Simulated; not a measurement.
# Sr3Hg on several prototypes: a ranking of structure types by relaxed energy

With the DFT code, driven from Python.

At the Python prompt:
```pycon
>>> from dataclasses import dataclass
>>> import warnings
>>> import dft
>>> import numpy as np
>>> import pandas as pd
>>> import spglib
>>> @dataclass(frozen=True)
... class Settings:
...     xc: str = "pbe"
...     cutoff_ev: int = 500
...     kspacing: float = 0.3
...     filling: str = "fermi_dirac"
...     width_ev: float = 0.05
...
>>> cfg = Settings()
>>> def cu3au(first, second, a):
...     return (
...         dft.Lattice.cubic(a)
...         .space_group(221)
...         .atom(first, (0, 0, 0))
...         .atom(second, (0, 0.5, 0.5))
...     )
...
>>> def fe3al(a_site, b_site, a):
...     return (
...         dft.Lattice.fcc(a)
...         .space_group(225)
...         .atom(a_site, (0, 0, 0))
...         .atom(b_site, (0.5, 0.5, 0.5))
...         .atom(b_site, (0.25, 0.25, 0.25))
...         .primitive()
...     )
...
>>> def reo3(a_site, b_site, a):
...     return (
...         dft.Lattice.cubic(a)
...         .space_group(221)
...         .atom(a_site, (0, 0, 0))
...         .atom(b_site, (0.5, 0, 0))
...     )
...
>>> def compute(name, crystal):
...     calc = (
...         crystal.calculation()
...         .functional(cfg.xc)
...         .basis(cfg.cutoff_ev)  # cutoff of the orbital basis
...         .kpoints(spacing=cfg.kspacing)
...         .occupations(cfg.filling, width=cfg.width_ev)
...         .stress()
...         .band_table()  # levels at the mesh points
...     )
...     calc = calc.relax(force_tolerance=0.02, max_steps=60, cell=True)
...     return calc.run(threads=1)
...
>>> def relaxed_twice(name, crystal):
...     # the second pass draws mesh and plane waves anew for the relaxed cell
...     first = compute(name, crystal)
...     again = dft.Crystal(lattice=dft.Lattice.of(first.lattice.cell_ang))
...     for site in first.report["lattice"]["sites"]:
...         again = again.atom(site["symbol"], site["position_frac"])
...     return compute(name, again)
...
>>> def space_group(outcome):
...     sites = outcome.report["lattice"]["sites"]
...     kinds = sorted({site["symbol"] for site in sites})
...     cell = (outcome.lattice.cell_ang, [site["position_frac"] for site in sites], [kinds.index(site["symbol"]) for site in sites])
...     return spglib.get_spacegroup(cell, symprec=0.01)
...
>>> def pressure_gpa(outcome):
...     return float(np.trace(outcome.report["stress_gpa"]) / 3)
...
>>> def volume_per_atom(outcome):
...     return abs(np.linalg.det(outcome.lattice.cell_ang)) / len(outcome.lattice.sites)
...
>>> # starting lattice constants are rough guesses; the relaxation finds the rest
>>> warnings.simplefilter("ignore")
>>> phases = {}
>>> phases["Cu3Au"] = cu3au("Hg", "Sr", 5.51)
>>> phases["Fe3Al"] = fe3al("Hg", "Sr", 8.75)
>>> phases["ReO3"] = reo3("Hg", "Sr", 6.02)
>>> done = {}
>>> for name, crystal in phases.items():
...     try:
...         done[name] = relaxed_twice(name, crystal)
...     except dft.NonConvergedError as error:
...         print(name, "did not converge:", str(error)[:120])
...
>>> energy = {name: o.report["energy_sigma0_ev"] / len(o.lattice.sites) for name, o in done.items()}
>>> lowest = min(energy.values())
>>> rows = [(name, len(o.lattice.sites), 1000 * (energy[name] - lowest), space_group(o), pressure_gpa(o), volume_per_atom(o)) for name, o in done.items()]
>>> rows.sort(key=lambda row: row[2])
>>> print(pd.DataFrame(rows, columns=["phase", "atoms", "dE (meV/atom)", "space group", "P (GPa)", "V (A^3/atom)"]).round(4).to_string(index=False))
phase  atoms  dE (meV/atom) space group  P (GPa)  V (A^3/atom)
Cu3Au      4         0.0000 Pm-3m (221)   0.0020       41.2513
Fe3Al      4        65.6311 Fm-3m (225)   0.0220       39.9882
 ReO3      4       121.0555 Pm-3m (221)   0.0154       65.0375
>>> print("order:", " < ".join(row[0] for row in rows))
order: Cu3Au < Fe3Al < ReO3
```

Notes:
- For the metals among these phases the mesh is modest: differences between phases can be off by up to 40 meV an atom.
- Pressure is positive in compression.
- Spin-orbit coupling, which matters for elements this heavy, is left out.
- The cells are built on prototypes, so most aren't the phase found in nature. Rows bear the name of their start, and a relaxation keeps or raises the symmetry. Differences under about 40 meV an atom lie within the error of mesh and functional.
- It ran for 90 s on 1 thread of Arm Neoverse V1 (shared host), peak memory 0.63 GiB.
